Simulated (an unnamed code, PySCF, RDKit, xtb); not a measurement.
# C4H11GeN: ranking a sample of isomers, part 2 of 2

Which of a sample of isomers of C4H11GeN is the most stable in the gas at 298.15 K, and what are its properties? The sample is small against all isomers, and the most stable one of this formula need not be in it.

xtb, the unnamed code and PySCF; isolated molecules. The steps go on from the part before.

### Step 11. c556a at CCSD(T)/def2-SVP

The input, input.yaml:

```yaml
crystal:
  periodic: [false, false, false]
  atoms:
    - {symbol: C, position_ang: [-0.672741, 0.011459, 0.882258]}
    - {symbol: C, position_ang: [-0.885444, 0.001674, 2.412991]}
    - {symbol: C, position_ang: [-0.155949, 1.277437, 2.916875]}
    - {symbol: C, position_ang: [0.420563, 1.926203, 1.638030]}
    - {symbol: Ge, position_ang: [-0.318824, 2.033998, -1.159510]}
    - {symbol: N, position_ang: [-0.439703, 1.417722, 0.576525]}
    - {symbol: H, position_ang: [0.978075, 1.581615, -1.890076]}
    - {symbol: H, position_ang: [-1.540282, 1.482485, -1.921003]}
    - {symbol: H, position_ang: [-0.346079, 3.573857, -1.095430]}
    - {symbol: H, position_ang: [0.199223, -0.631102, 0.622413]}
    - {symbol: H, position_ang: [-1.540347, -0.378655, 0.324994]}
    - {symbol: H, position_ang: [-1.958829, 0.053586, 2.648987]}
    - {symbol: H, position_ang: [-0.493525, -0.919998, 2.869587]}
    - {symbol: H, position_ang: [0.635574, 1.053135, 3.648134]}
    - {symbol: H, position_ang: [-0.867654, 1.960890, 3.403602]}
    - {symbol: H, position_ang: [1.483163, 1.617865, 1.509533]}
    - {symbol: H, position_ang: [0.404420, 3.028106, 1.670008]}
basis:
  gaussian: {orbitals: def2-SVP}
total_charge: 0
correlation: {method: ccsd_t, frozen_orbitals: {Ge: 9, H: 0, "N": 1, C: 1}}
```

Run with:

```
$ dft run input.yaml --threads 4 --pin off --max-ram 7830MiB --events-out events.jsonl --progress --plain --runs-dir runs
```

The program printed (excerpt; [...] marks lines left out):

```text
Warning: RAYON_NUM_THREADS=4 ignored (pool sized by the plan → 4); use --threads N
Functional definition: HF
  name "HF"
[...]
1612 factors; integrals over basis functions are off by at most 1.5e-3 eV
[...]
mean field -62239.52838026 eV, -2287.2604805070 hartree, gradient 4.1e-6 eV, S^2 0.000000; 0 other end points of the search recorded, 0 dependent functions left out
14 core orbitals not correlated: weight in the atoms' cores, before any rotation towards them, 1.000 or more for the frozen orbitals, at most 0.000 for the correlated occupied ones
reference -62239.52838026 eV, -2287.2604805070 hartree; 23, 23 occupied and 120, 120 virtual orbitals, 1612 factors
second order -26.32795990 eV of doubles, -0.00000000 eV of singles
cycle   1  -27.10277522 eV  change   -7.7e-1 eV  update   1.1e-1
[...]
cycle   9  -28.02417102 eV  change    3.4e-6 eV  update   2.1e-5
perturbative correction -0.88602199 eV, -0.0325607076 hartree
Total energy: -62268.43857327 eV, -2288.3229105040 hartree
```

Wall time 45 s (4 threads of Arm Neoverse V2, shared host); peak memory 1.6 GiB.

### Step 12. Putting it together

Energies in kcal/mol from c326a; G adds the thermal terms to the CCSD(T)/def2-SVP + MP2/def2-TZVPP - MP2/def2-SVP energy. The columns left of the relaxed level are at the tight-binding geometries.

```csv
label,SMILES,spin,GFN2-xTB,HF/STO-3G,r2SCAN-D4/def2-SVP,B3LYP/def2-SVP,HF/def2-SVP,MP2/def2-SVP,CCSD(T)/def2-SVP + MP2/def2-TZVPP - MP2/def2-SVP,G,share at equilibrium,T1
c326a,[CH3][Ge@H]([NH2])[CH]1CC1,singlet,0.0,0.0,0.0,0.0,0.0,0.0,0.0,0.0,62.3 %,0.009
c717b,C/C=[N]/[GeH2][CH2]C,singlet,-5.1,0.9,1.8,-4.4,-3.3,0.9,2.6,0.3,37.7 %,0.011
c608a,C=C[N](C)[GeH2][CH3],singlet,-5.0,9.1,3.7,0.0,2.1,6.2,7.2,5.3,< 0.1 %,0.011
c556a,[GeH3][N]1CCCC1,singlet,-28.1,-26.6,0.3,-1.6,-1.7,-0.1,5.4,6.5,< 0.1 %,0.010
c754a,[GeH3][C@@H]1CCNC1,singlet,-15.4,-17.0,5.5,4.9,6.6,6.5,10.1,11.8,< 0.1 %,0.009
```

Lowest found: c326a, `[CH3][Ge@H]([NH2])[CH]1CC1`, a singlet. Some bond lengths: C2–C3 1.517 Å, C2–C4 1.515 Å, C3–C4 1.502 Å, C1–Ge5 1.964 Å, C2–Ge5 1.963 Å, Ge5–N6 1.857 Å, C1–H7 1.101 Å, C1–H8 1.100 Å, C1–H9 1.102 Å, Ge5–H10 1.550 Å, N6–H11 1.019 Å, N6–H12 1.019 Å, C2–H13 1.097 Å, C3–H14 1.096 Å, C3–H15 1.094 Å, C4–H16 1.095 Å. Some angles: C2–C3–C4 60.3°, C3–C2–C4 59.4°, C3–C2–Ge5 120.3°, C4–C2–Ge5 120.9°, C2–C4–C3 60.4°, C1–Ge5–C2 110.8°, C1–Ge5–N6 106.4°, C2–Ge5–N6 115.2°, C2–C3–H14 118.6°, C2–C3–H15 118.1°.

```xyz
17

C     1.3019    0.9237   -0.6654
C    -0.3816    1.6624    1.9931
C     0.1376    0.9595    3.2328
C    -1.3269    1.2688    3.1103
Ge   -0.4158    0.7294    0.2662
N    -1.7245    1.3052   -0.9185
H     2.1229    0.5304   -0.0468
H     1.2819    0.3767   -1.6197
H     1.5092    1.9849   -0.8758
H    -0.7372   -0.7558    0.5737
H    -2.6729    1.2686   -0.5462
H    -1.5711    2.2459   -1.2802
H    -0.1497    2.7327    1.9316
H     0.4515   -0.0870    3.1494
H     0.7336    1.5408    3.9432
H    -1.7427    2.0631    3.7381
H    -2.0169    0.4339    2.9440
```

### Step 13. Density, orbitals and dipole (PBE0/def2-SVPD)

The input, input.yaml:

```yaml
crystal:
  periodic: [false, false, false]
  atoms:
    - {symbol: C, position_ang: [1.301909, 0.923652, -0.665374]}
    - {symbol: C, position_ang: [-0.381599, 1.662384, 1.993071]}
    - {symbol: C, position_ang: [0.137567, 0.959495, 3.232776]}
    - {symbol: C, position_ang: [-1.326881, 1.268751, 3.110303]}
    - {symbol: Ge, position_ang: [-0.415759, 0.729446, 0.266236]}
    - {symbol: "N", position_ang: [-1.724518, 1.305170, -0.918474]}
    - {symbol: H, position_ang: [2.122853, 0.530374, -0.046832]}
    - {symbol: H, position_ang: [1.281892, 0.376675, -1.619700]}
    - {symbol: H, position_ang: [1.509210, 1.984907, -0.875762]}
    - {symbol: H, position_ang: [-0.737247, -0.755779, 0.573710]}
    - {symbol: H, position_ang: [-2.672852, 1.268561, -0.546211]}
    - {symbol: H, position_ang: [-1.571105, 2.245871, -1.280210]}
    - {symbol: H, position_ang: [-0.149704, 2.732709, 1.931618]}
    - {symbol: H, position_ang: [0.451510, -0.086957, 3.149421]}
    - {symbol: H, position_ang: [0.733631, 1.540801, 3.943203]}
    - {symbol: H, position_ang: [-1.742717, 2.063101, 3.738069]}
    - {symbol: H, position_ang: [-2.016890, 0.433927, 2.944003]}
basis:
  gaussian:
    orbitals: def2-SVPD
output: {forces: true, orbitals: {seedname: orbitals}}
hamiltonian:
  xc: pbe0
```

Run with:

```
$ dft run input.yaml --threads 4 --pin off --max-ram 7830MiB --events-out events.jsonl --progress --plain --runs-dir runs
```

The program printed (excerpt; [...] marks lines left out):

```text
Warning: RAYON_NUM_THREADS=4 ignored (pool sized by the plan → 4); use --threads N
Functional definition: PBE0
  name "PBE0"
[...]
1999 factors; their error is unknown
[...]
mean field -62310.60134655 eV, -2289.8723638431 hartree, gradient 3.3e-5 eV, S^2 0.000000; 0 other end points of the search recorded, 0 dependent functions left out
[...]
reference -62310.60138721 eV, -2289.8723653375 hartree; 37, 37 occupied and 189, 189 virtual orbitals, 1999 factors
[...]
Atom 12 at    -0.149704     2.732709     1.931618 Å, force    -0.024220    -0.091379     0.029293 eV/Å
Atom 13 at     0.451510    -0.086957     3.149421 Å, force    -0.043510     0.088848    -0.017172 eV/Å
Atom 14 at     0.733631     1.540801     3.943203 Å, force    -0.064097    -0.033805    -0.078746 eV/Å
Atom 15 at    -1.742717     2.063101     3.738069 Å, force     0.057085    -0.059087    -0.069690 eV/Å
Atom 16 at    -2.016890     0.433927     2.944003 Å, force     0.080033     0.064365    -0.008138 eV/Å
Dipole moment:     0.035378     0.252393     0.168524 e Å
```

Wall time 6.9 s (4 threads of Arm Neoverse V2, shared host); peak memory 0.84 GiB.

### Step 14. Electronic excitations (TD-PBE0/def2-SVPD)

An in-house driver calls PySCF's response routines at TD-PBE0/def2-SVPD; it has no typed input.

The program printed:

```text
coarse grid: 60448 points
cycle   1  E = -2289.7952732451  dE = -2.438e-01  |g| = 6.201e-01  |ddm| = 5.503e+00
cycle   2  E = -2289.7468436062  dE =  4.843e-02  |g| = 7.936e-01  |ddm| = 2.420e+00
cycle   3  E = -2289.8712538395  dE = -1.244e-01  |g| = 7.122e-02  |ddm| = 1.367e+00
cycle   4  E = -2289.8722334853  dE = -9.796e-04  |g| = 3.152e-02  |ddm| = 1.655e-01
cycle   5  E = -2289.8724540166  dE = -2.205e-04  |g| = 4.661e-03  |ddm| = 4.775e-02
cycle   6  E = -2289.8724590172  dE = -5.001e-06  |g| = 1.709e-03  |ddm| = 1.187e-02
final grid: 127960 points
cycle   7  E = -2289.8724611684  dE =  4.688e-07  |g| = 2.283e-03  |ddm| = 1.512e-02
cycle   8  E = -2289.8724597763  dE =  1.392e-06  |g| = 3.246e-03  |ddm| = 8.061e-03
cycle   9  E = -2289.8724625383  dE = -2.762e-06  |g| = 1.796e-04  |ddm| = 4.753e-03
cycle  10  E = -2289.8724625457  dE = -7.327e-09  |g| = 3.611e-05  |ddm| = 3.642e-04
cycle  11  E = -2289.8724625459  dE = -2.719e-10  |g| = 5.434e-06  |ddm| = 6.256e-05
converged SCF energy = -2289.8724625459

Static polarisability (au): isotropic 86.350, principal 74.749 85.306 98.996

Singlet excitations
state   eV       nm        f      main configurations
  1   6.1276    202.3   0.05160   H->L 0.94
  2   6.7630    183.3   0.00045   H->L+1 0.94
  3   7.0590    175.6   0.00266   H->L+2 0.94
  4   7.3101    169.6   0.01702   H->L+3 0.96
  5   7.4813    165.7   0.01211   H-1->L 0.94
  6   7.7927    159.1   0.06585   H-1->L+1 0.64, H->L+5 0.16
  7   7.8153    158.6   0.00488   H->L+5 0.47, H-1->L+1 0.26, H->L+4 0.19
  8   7.9498    156.0   0.02606   H->L+4 0.49, H-1->L+2 0.18, H->L+5 0.18

Triplet excitations (Tamm-Dancoff, eV): 5.7547 6.6583 6.9272
```

The roots found:

```csv
excited state,energy (eV),strength
1,6.128,0.0516
2,6.763,0.0004
3,7.059,0.0027
4,7.310,0.0170
5,7.481,0.0121
6,7.793,0.0659
7,7.815,0.0049
8,7.950,0.0261
```

### Step 15. NMR shieldings (GIAO PBE0/pcSseg-1)

An in-house driver calls PySCF's response routines at GIAO PBE0/pcSseg-1; it has no typed input.

The program printed:

```text
coarse grid: 60448 points
cycle   1  E = -2289.9166557292  dE = -2.579e-01  |g| = 9.869e-01  |ddm| = 3.647e+00
cycle   2  E = -2289.8558480553  dE =  6.081e-02  |g| = 1.096e+00  |ddm| = 1.203e+00
cycle   3  E = -2290.0201246398  dE = -1.643e-01  |g| = 1.173e-01  |ddm| = 7.788e-01
cycle   4  E = -2290.0223519366  dE = -2.227e-03  |g| = 5.592e-02  |ddm| = 1.282e-01
cycle   5  E = -2290.0229852081  dE = -6.333e-04  |g| = 7.323e-03  |ddm| = 5.013e-02
cycle   6  E = -2290.0229980298  dE = -1.282e-05  |g| = 1.774e-03  |ddm| = 9.373e-03
cycle   7  E = -2290.0229987165  dE = -6.867e-07  |g| = 6.159e-04  |ddm| = 2.065e-03
final grid: 127960 points
cycle   8  E = -2290.0229915946  dE =  2.262e-08  |g| = 8.590e-04  |ddm| = 2.486e-03
cycle   9  E = -2290.0229914199  dE =  1.746e-07  |g| = 1.203e-03  |ddm| = 1.870e-03
cycle  10  E = -2290.0229917814  dE = -3.615e-07  |g| = 5.294e-05  |ddm| = 1.084e-03
cycle  11  E = -2290.0229917820  dE = -6.003e-10  |g| = 1.348e-05  |ddm| = 5.637e-05
converged SCF energy = -2290.0229917820

GIAO shielding tensors (ppm)
atom      isotropic    diamagn.    paramagn.     s11        s22        s33       span
  0 C      186.809     252.586     -65.777    178.843    188.290    193.293     14.450
  1 C      180.955     252.548     -71.593    147.392    172.111    223.361     75.970
  2 C      181.992     251.587     -69.595    154.467    175.768    215.741     61.274
  3 C      180.961     255.278     -74.317    152.159    174.333    216.392     64.233
  4 Ge    1295.932    2756.607   -1460.675   1191.491   1319.542   1376.763    185.272
  5 N      253.019     316.436     -63.417    225.122    260.620    273.315     48.192
  6 H       30.942      31.377      -0.435     25.354     28.744     38.728     13.374
  7 H       30.793      31.033      -0.240     25.447     27.544     39.388     13.941
  8 H       30.922      30.155       0.767     26.371     28.400     37.995     11.624
  9 H       27.318      30.679      -3.361     20.958     23.313     37.681     16.723
 10 H       31.352      30.916       0.437     22.943     27.496     43.617     20.674
 11 H       31.656      30.896       0.761     24.027     27.834     43.107     19.080
 12 H       31.606      31.747      -0.141     24.393     28.795     41.629     17.235
 13 H       31.080      31.318      -0.237     24.845     28.980     39.416     14.571
 14 H       30.670      28.983       1.687     24.785     25.971     41.254     16.468
 15 H       30.641      28.990       1.651     24.646     26.027     41.250     16.604
 16 H       31.005      31.517      -0.511     24.881     28.774     39.361     14.480
```

Isotropic shieldings (absolute, not shifts):

```csv
atoms,shielding (ppm)
C1,186.8
C2,181.0
C3,182.0
C4,181.0
Ge5,1295.9
N6,253.0
H7,30.94
H8,30.79
H9,30.92
H10,27.32
H11,31.35
H12,31.66
H13,31.61
H14,31.08
H15,30.67
H16,30.64
H17,31.01
```

### Step 16. The cation at the same geometry (PBE0/def2-SVPD)

Edit input.yaml of step 13 so:

```diff
@@ -21,6 +21,5 @@
 basis:
-  gaussian:
-    orbitals: def2-SVPD
-output: {forces: true, orbitals: {seedname: orbitals}}
-hamiltonian:
-  xc: pbe0
+  gaussian: {orbitals: def2-SVPD}
+total_charge: 1
+magnetization: {spin_polarized: true, initial_magnetization: 1}
+hamiltonian: {xc: {name: PBE0}}
```

Run with:

```
$ dft run input.yaml --threads 4 --pin off --max-ram 7830MiB --events-out events.jsonl --progress --plain --runs-dir runs
```

The program printed (excerpt; [...] marks lines left out):

```text
Warning: RAYON_NUM_THREADS=4 ignored (pool sized by the plan → 4); use --threads N
[... 2 set-up lines as earlier in the session ...]
[...]
1999 factors; their error is unknown
[...]
mean field -62301.77282180 eV, -2289.5479215428 hartree, gradient 5.5e-5 eV, S^2 0.761157; 2 other end points of the search recorded, 0 dependent functions left out
reference -62301.77286190 eV, -2289.5479230165 hartree; 37, 36 occupied and 189, 190 virtual orbitals, 1999 factors
Total energy: -62301.77286190 eV, -2289.5479230165 hartree
```

Wall time 12 s (4 threads of Arm Neoverse V2, shared host); peak memory 1 GiB.

Difference from the parent: 8.83 eV.

### Step 17. The anion at the same geometry (PBE0/def2-SVPD)

Edit input.yaml of step 16 so:

```diff
@@ -21,5 +21,11 @@
 basis:
-  gaussian: {orbitals: def2-SVPD}
-total_charge: 1
-magnetization: {spin_polarized: true, initial_magnetization: 1}
-hamiltonian: {xc: {name: PBE0}}
+  gaussian:
+    orbitals: def2-SVPD
+total_charge: -1
+magnetization:
+  spin_polarized: true
+  initial_magnetization: 1
+hamiltonian:
+  xc: {name: PBE0}
+scf:
+  lower_state_search: off
```

Run with:

```
$ dft run input.yaml --threads 4 --pin off --max-ram 7830MiB --events-out events.jsonl --progress --plain --runs-dir runs
```

The program printed (excerpt; [...] marks lines left out):

```text
Warning: RAYON_NUM_THREADS=4 ignored (pool sized by the plan → 4); use --threads N
[... 2 set-up lines as earlier in the session ...]
[...]
1999 factors; their error is unknown
[...]
mean field -62309.04567937 eV, -2289.8151941287 hartree, gradient 2.9e-6 eV, S^2 0.750368; 0 other end points of the search recorded, 0 dependent functions left out
reference -62309.04572952 eV, -2289.8151959716 hartree; 38, 37 occupied and 188, 189 virtual orbitals, 1999 factors
Total energy: -62309.04572952 eV, -2289.8151959716 hartree
Checks for a lower state left out: stability, starts, cluster_reference, orbital_swaps, neighbouring_geometries, increment
```

It took 9.3 s on 4 threads of Arm Neoverse V2, shared host; peak memory 0.96 GiB.

Parent less the species with the added electron: -1.56 eV. The extra electron isn't bound at this geometry, so the number measures the basis, not the molecule.

### Step 18. The triplet at the same geometry (PBE0/def2-SVPD)

The input, input.yaml:

```yaml
crystal:
  periodic: [false, false, false]
  atoms:
    - symbol: C
      position_ang: [1.301909, 0.923652, -0.665374]
    - symbol: C
      position_ang: [-0.381599, 1.662384, 1.993071]
    - symbol: C
      position_ang: [0.137567, 0.959495, 3.232776]
    - symbol: C
      position_ang: [-1.326881, 1.268751, 3.110303]
    - symbol: Ge
      position_ang: [-0.415759, 0.729446, 0.266236]
    - symbol: "N"
      position_ang: [-1.724518, 1.305170, -0.918474]
    - symbol: H
      position_ang: [2.122853, 0.530374, -0.046832]
    - symbol: H
      position_ang: [1.281892, 0.376675, -1.619700]
    - symbol: H
      position_ang: [1.509210, 1.984907, -0.875762]
    - symbol: H
      position_ang: [-0.737247, -0.755779, 0.573710]
    - symbol: H
      position_ang: [-2.672852, 1.268561, -0.546211]
    - symbol: H
      position_ang: [-1.571105, 2.245871, -1.280210]
    - symbol: H
      position_ang: [-0.149704, 2.732709, 1.931618]
    - symbol: H
      position_ang: [0.451510, -0.086957, 3.149421]
    - symbol: H
      position_ang: [0.733631, 1.540801, 3.943203]
    - symbol: H
      position_ang: [-1.742717, 2.063101, 3.738069]
    - symbol: H
      position_ang: [-2.016890, 0.433927, 2.944003]
basis:
  gaussian: {orbitals: def2-SVPD}
magnetization: {spin_polarized: true, initial_magnetization: 2}
hamiltonian: {xc: pbe0}
```

Run with:

```
$ dft run input.yaml --threads 4 --pin off --max-ram 7830MiB --events-out events.jsonl --progress --plain --runs-dir runs
```

The program printed (excerpt; [...] marks lines left out):

```text
Warning: RAYON_NUM_THREADS=4 ignored (pool sized by the plan → 4); use --threads N
[... 2 set-up lines as earlier in the session ...]
[...]
1999 factors; their error is unknown
[...]
mean field -62304.89206158 eV, -2289.6625514905 hartree, gradient 6.7e-5 eV, S^2 2.006308; 0 other end points of the search recorded, 0 dependent functions left out
reference -62304.89211758 eV, -2289.6625535484 hartree; 38, 36 occupied and 188, 190 virtual orbitals, 1999 factors
Total energy: -62304.89211758 eV, -2289.6625535484 hartree
```

Run time: 11 s. Hardware: 4 threads of Arm Neoverse V2, shared host; peak memory 1.1 GiB.

It lies 5.71 eV above the singlet.

### Step 19. Outcome

What follows sums up all 2 parts.

| quantity | value |
| --- | --- |
| lowest structure found | [CH3][Ge@H]([NH2])[CH]1CC1, singlet |
| next finalist | C/C=[N]/[GeH2][CH2]C, singlet, 0.3 kcal/mol higher in G |
| share at equilibrium, among the finalists | 62.3 % |
| funnel | 44 starts, 40 minima at GFN2-xTB, 17 screening runs, 6 relaxed, 5 ranked |
| dipole moment (PBE0/def2-SVPD) | 1.47 D |
| HOMO energy (PBE0/def2-SVPD) | -6.95 eV |
| LUMO energy (PBE0/def2-SVPD) | 0.49 eV |
| HOMO–LUMO gap (PBE0/def2-SVPD) | 7.44 eV |
| lowest excitation (TD-PBE0/def2-SVPD) | 6.13 eV (f = 0.052) |
| strongest of the states computed, same level | 7.79 eV (f = 0.066) |
| lowest triplet excitation, same level, Tamm-Dancoff | 5.75 eV |
| vertical ionisation energy | 8.83 eV |
| vertical electron affinity | -1.56 eV (unbound: the value depends on the basis) |
| vertical triplet less singlet | +5.71 eV |

What this shows: `[CH3][Ge@H]([NH2])[CH]1CC1` comes out lowest. Its margin of 0.3 kcal/mol is inside the likely error of CCSD(T)/def2-SVP + MP2/def2-TZVPP - MP2/def2-SVP with harmonic terms (about 1.5 kcal/mol), so the order of the first two is not settled. r2SCAN-D4/def2-SVP already puts its bonding pattern lowest among the structures in one piece; GFN2-xTB favours the singlet [GeH3][N]1CCCC1 (c556b, not a finalist); HF/STO-3G and MP2/def2-SVP favour the singlet [GeH3][N]1CCCC1; B3LYP/def2-SVP and HF/def2-SVP favour the singlet C/C=[N]/[GeH2][CH2]C. 4 minima inside the window were never screened. The search is not exhaustive (a finite list of starts, one conformer a finalist), so a lower isomer can't be ruled out. Only 14 drawn patterns were tried, so whole families of isomers are missing, and the result ranks this sample alone.
